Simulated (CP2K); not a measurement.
# RM1 run of C4H2F4 (SMILES FC1(F)C=CC1(F)F)

Aim: the energy difference between two shapes of C4H2F4 at RM1, from 2 runs. 

Program for the calculation: CP2K 2026.2.

3 further runs of the same task are left out: 1 that didn't finish, 2 set aside as unsound or not needed.

### Step 1. The structure to begin with

The species is C4H2F4 (10 atoms), meant as a singlet with charge 0. SMILES: `FC1(F)C=CC1(F)F`. Geometry: a rough force-field guess.

Bond lengths: F1–C2 1.395 Å, C2–F3 1.390 Å, C2–C4 1.560 Å, C4–C5 1.290 Å, C2–C6 1.586 Å, C5–C6 1.495 Å, C6–F7 1.386 Å, C6–F8 1.359 Å, C4–H9 1.152 Å, C5–H10 1.093 Å. Some angles: F1–C2–F3 107.5°, F1–C2–C4 116.7°, F1–C2–C6 114.0°, F3–C2–C4 119.0°, F3–C2–C6 115.7°, C4–C2–C6 82.6°, C2–C4–C5 94.9°, C4–C5–C6 96.2°, C2–C6–C5 86.3°, C2–C6–F7 115.3°.

### Step 2. Energy and gradient at RM1

molecule.pdb

```
HETATM    1 F    MOL A   1      -0.973  -1.695   0.757  1.00  0.00           F
HETATM    2 C    MOL A   1      -0.839  -0.467   0.109  1.00  0.00           C
HETATM    3 F    MOL A   1      -2.022  -0.226  -0.580  1.00  0.00           F
HETATM    4 C    MOL A   1      -0.194   0.692   0.931  1.00  0.00           C
HETATM    5 C    MOL A   1       0.862   0.775   0.194  1.00  0.00           C
HETATM    6 C    MOL A   1       0.492  -0.330  -0.742  1.00  0.00           C
HETATM    7 F    MOL A   1       1.319  -1.442  -0.733  1.00  0.00           F
HETATM    8 F    MOL A   1       0.363  -0.004  -2.055  1.00  0.00           F
HETATM    9 H    MOL A   1      -0.662   1.224   1.839  1.00  0.00           H
HETATM   10 H    MOL A   1       1.738   1.422   0.282  1.00  0.00           H
END
```

gas.inp

```
&GLOBAL
    PROJECT_NAME gas
    RUN_TYPE ENERGY_FORCE
    PRINT_LEVEL MEDIUM
&END
&FORCE_EVAL
    METHOD QUICKSTEP
    &DFT
        ! Quickstep
        &QS
            METHOD RM1
            EPS_DEFAULT 1.0E-10
            &SE
                &COULOMB
                    CUTOFF [angstrom] 50
                    RC_RANGE [angstrom] 0
                &END
                &EXCHANGE
                    CUTOFF [angstrom] 50
                    RC_RANGE [angstrom] 0
                &END
            &END
        &END
        &POISSON
            PERIODIC NONE
            POISSON_SOLVER ANALYTIC
        &END
        ! SCF settings
        &SCF
            SCF_GUESS ATOMIC
            EPS_SCF 1.0E-06
            MAX_SCF 40
            &OT
                MINIMIZER DIIS
                PRECONDITIONER FULL_SINGLE_INVERSE
            &END
            &OUTER_SCF
                EPS_SCF 1.0E-06
                MAX_SCF 5
            &END
        &END
        &PRINT
            &MOMENTS
                PERIODIC F
                REFERENCE COM
                MAX_MOMENT 1
            &END
            &MO_CUBES
                NLUMO 5
                NHOMO -1
                WRITE_CUBE F
            &END
            &HIRSHFELD OFF
            &END
        &END
    &END
    &SUBSYS
        ! vacuum box
        &CELL
            ABC 19.8 19.1 19.9
            PERIODIC NONE
        &END
        &TOPOLOGY
            COORD_FILE_NAME molecule.pdb
            COORD_FILE_FORMAT PDB
            CONN_FILE_FORMAT OFF
            &CENTER_COORDINATES
            &END
        &END
    &END
    ! extra output
    &PRINT
        &FORCES ON
        &END
    &END
&END
```

Launch:

```bash
$ OMP_NUM_THREADS=1 cp2k.psmp gas.inp > gas.out
```

The program printed:

```text
CP2K| version string:                                       CP2K version 2026.2
[...]
 GLOBAL| Method name                                                        CP2K
[...]
 GLOBAL| Run type                                                   ENERGY_FORCE
[...]
                             - Atoms:                                         10
[...]
                             - Spherical basis functions:                     34
[...]
 Number of electrons:                                                         46
[...]
     1 OT DIIS     0.80E-01    0.0     0.30151367       -82.6450379775 -8.26E+01
[...]
    15 OT DIIS     0.80E-01    0.0     0.00000087       -91.0431611369 -1.57E-09
  *** SCF run converged in    15 steps ***
  Core-core repulsion energy [eV]:                           5295.38791696602038
  Core Hamiltonian energy [eV]:                             -4145.12423438062069
  Two-electron integral energy [eV]:                        -7255.34817559165913
  Electronic energy [eV]:                                   -7772.79832217645162
  Total energy [eV]:                                        -2477.41040521043033
  Atomic reference energy [eV]:                              2471.21081006222266
  Heat of formation [kcal/mol]:                              -142.96607178082775
[...]
 SE_DIPOLE| Moment [Debye]         -0.81254472      -2.67956728      -2.08848140
 SE_DIPOLE| Derivative [a.u.]       0.00000000       0.00000000       0.00000000
 *** WARNING in qs_scf_post_se.F:140 :: Printing of MO cube files not ***
 *** implemented for Semi-Empirical method.                           ***
 ENERGY| Total FORCE_EVAL ( QS ) energy [hartree]            -91.043161136966205
 FORCES| Atomic forces [hartree/bohr]
 FORCES|   Atom     x               y               z               |f|
 FORCES|      1 -3.48812089E-03  7.35239985E-02 -4.01304521E-02   8.38355445E-02
 FORCES|      2 -6.61674369E-02 -4.98906603E-02  6.36591813E-03   8.31127704E-02
 FORCES|      3  6.52576891E-02 -2.02282016E-02  4.66792672E-02   8.27447890E-02
 FORCES|      4 -8.97448101E-02  1.17132661E-02  7.03371380E-02   1.14623927E-01
 FORCES|      5  6.75745279E-02  3.44066121E-02 -6.39146890E-03   7.60985062E-02
 FORCES|      6  4.45754412E-02 -5.91076862E-02 -6.87184311E-02   1.01009461E-01
 FORCES|      7 -3.87425890E-02  5.08240885E-02 -5.20501374E-03   6.41183932E-02
 FORCES|      8  4.73976967E-03 -1.45401293E-02  3.72127690E-02   4.02327100E-02
 FORCES|      9  1.84715276E-02 -1.98671370E-02 -3.22868815E-02   4.21704065E-02
 FORCES|     10 -2.47599851E-03 -6.83415079E-03 -7.86284503E-03   1.07079651E-02
 FORCES| Sum     7.77156117E-16 -2.27595720E-15  3.33066907E-16
 FORCES| Total atomic force                                       2.42793871E-15
[...]
```

Run time: 1.1 s. Hardware: 1 thread of Arm Neoverse N1, shared host; peak memory 0.14 GiB.

### Step 3. The distorted shape

molecule.pdb

```
HETATM    1 F    MOL A   1      -0.921  -1.772   0.828  1.00  0.00           F
HETATM    2 C    MOL A   1      -0.986  -0.488   0.054  1.00  0.00           C
HETATM    3 F    MOL A   1      -1.978  -0.150  -0.576  1.00  0.00           F
HETATM    4 C    MOL A   1      -0.084   0.728   0.896  1.00  0.00           C
HETATM    5 C    MOL A   1       0.883   0.903   0.257  1.00  0.00           C
HETATM    6 C    MOL A   1       0.561  -0.227  -0.709  1.00  0.00           C
HETATM    7 F    MOL A   1       1.356  -1.438  -0.806  1.00  0.00           F
HETATM    8 F    MOL A   1       0.405  -0.020  -2.110  1.00  0.00           F
HETATM    9 H    MOL A   1      -0.544   1.144   1.653  1.00  0.00           H
HETATM   10 H    MOL A   1       1.754   1.395   0.336  1.00  0.00           H
END
```

qs.inp

```
&GLOBAL
  PROJECT_NAME qs
  RUN_TYPE ENERGY_FORCE
  PRINT_LEVEL MEDIUM
&END GLOBAL

&FORCE_EVAL
  METHOD QS
  &DFT
    &QS
      METHOD RM1
      EPS_DEFAULT 1.0E-10
      &SE
        &COULOMB
          CUTOFF [angstrom] 50
          RC_RANGE [angstrom] 0
        &END COULOMB
        &EXCHANGE
          CUTOFF [angstrom] 50
          RC_RANGE [angstrom] 0
        &END EXCHANGE
      &END SE
    &END QS
    # no periodic images
    &POISSON
      PERIODIC NONE
      POISSON_SOLVER ANALYTIC
    &END POISSON
    # self-consistent field
    &SCF
      SCF_GUESS ATOMIC
      EPS_SCF 1.0E-06
      MAX_SCF 40
      &OT
        MINIMIZER DIIS
        PRECONDITIONER FULL_SINGLE_INVERSE
      &END OT
      &OUTER_SCF
        EPS_SCF 1.0E-06
        MAX_SCF 5
      &END OUTER_SCF
    &END SCF
    &PRINT
      &MOMENTS
        PERIODIC F
        REFERENCE COM
        MAX_MOMENT 1
      &END MOMENTS
      &MO_CUBES
        NLUMO 5
        NHOMO -1
        WRITE_CUBE F
      &END MO_CUBES
      &HIRSHFELD OFF
      &END HIRSHFELD
    &END PRINT
  &END DFT
  &SUBSYS
    &CELL
      ABC 19.7 19.2 19.8
      PERIODIC NONE
    &END CELL
    &TOPOLOGY
      COORD_FILE_NAME molecule.pdb
      COORD_FILE_FORMAT PDB
      CONN_FILE_FORMAT OFF
      &CENTER_COORDINATES
      &END CENTER_COORDINATES
    &END TOPOLOGY
  &END SUBSYS
  # extra output
  &PRINT
    &FORCES ON
    &END FORCES
  &END PRINT
&END FORCE_EVAL
```

Launch:

```bash
$ OMP_NUM_THREADS=1 cp2k.psmp -i qs.inp -o qs.out
```

The program printed:

```text
CP2K| version string:                                       CP2K version 2026.2
[...]
 GLOBAL| Method name                                                        CP2K
[...]
 GLOBAL| Run type                                                   ENERGY_FORCE
[...]
                             - Atoms:                                         10
[...]
                             - Spherical basis functions:                     34
[...]
 Number of electrons:                                                         46
[...]
     1 OT DIIS     0.80E-01    0.0     0.30020920       -82.4786265031 -8.25E+01
[...]
    19 OT DIIS     0.80E-01    0.0     0.00000077       -90.9006976926 -1.35E-10
  *** SCF run converged in    19 steps ***
  Core-core repulsion energy [eV]:                           5216.09411913723216
  Core Hamiltonian energy [eV]:                             -4143.98388624387280
  Two-electron integral energy [eV]:                        -7091.28802127073868
  Electronic energy [eV]:                                   -7689.62789687924214
  Total energy [eV]:                                        -2473.53377774200908
  Atomic reference energy [eV]:                              2471.21081006222266
  Heat of formation [kcal/mol]:                               -53.56891153593160
[...]
 SE_DIPOLE| Moment [Debye]          0.22023472      -2.93944739      -1.92289746
 SE_DIPOLE| Derivative [a.u.]       0.00000000       0.00000000       0.00000000
 *** WARNING in qs_scf_post_se.F:140 :: Printing of MO cube files not ***
 *** implemented for Semi-Empirical method.                           ***
 ENERGY| Total FORCE_EVAL ( QS ) energy [hartree]            -90.900697692753113
 FORCES| Atomic forces [hartree/bohr]
 FORCES|   Atom     x               y               z               |f|
 FORCES|      1 -2.95285786E-02  1.09906876E-01 -7.43614588E-02   1.35945154E-01
 FORCES|      2  2.49356325E-01 -8.14330963E-02  1.49254608E-01   3.01806004E-01
 FORCES|      3 -1.40639543E-01  1.75367827E-02 -6.78599081E-02   1.57136841E-01
 FORCES|      4 -2.40309225E-01 -5.51973867E-02  1.11323220E-01   2.70533056E-01
 FORCES|      5  1.61300180E-01 -3.16270292E-02 -1.49965131E-01   2.22502939E-01
 FORCES|      6  2.73527183E-02 -1.26601199E-01 -1.56971094E-01   2.03509113E-01
 FORCES|      7 -5.63369072E-02  9.93179739E-02  1.90802787E-02   1.15766852E-01
 FORCES|      8  1.29338699E-02 -1.92054938E-03  9.92248694E-02   1.00082707E-01
 FORCES|      9 -3.93419059E-02  3.38434947E-02  7.25119385E-02   8.91692151E-02
 FORCES|     10  5.52130659E-02  3.61741331E-02 -2.23732216E-03   6.60458641E-02
 FORCES| Sum    -1.52655666E-15 -2.02615702E-15  1.60982339E-15
 FORCES| Total atomic force                                       3.00453305E-15
[...]
```

Wall time 1.2 s (1 thread of Arm Neoverse N1, shared host); peak memory 0.14 GiB.

### Step 4. Results

Level: RM1.

| quantity | value |
| --- | --- |
| first shape: total energy | -91.04316 Eh |
| first shape: dipole moment | 3.49 D |
| first shape: heat of formation at this unrelaxed shape | -143.0 kcal/mol |
| first shape: largest force on an atom | 5.894 eV/Å |
| distorted shape: total energy | -90.90070 Eh |
| distorted shape: dipole moment | 3.52 D |
| distorted shape: heat of formation at this unrelaxed shape | -53.6 kcal/mol |
| distorted shape: largest force on an atom | 15.519 eV/Å |
| energy change with the atoms displaced | 3.877 eV |

What this shows: With the atoms displaced the energy rises by 3.88 eV (374 kJ/mol). The first shape isn't relaxed at this level, so the change isn't measured from a minimum. The largest force (first shape) is 5.89 eV/Å: the shape isn't a stationary point for this species at this level.
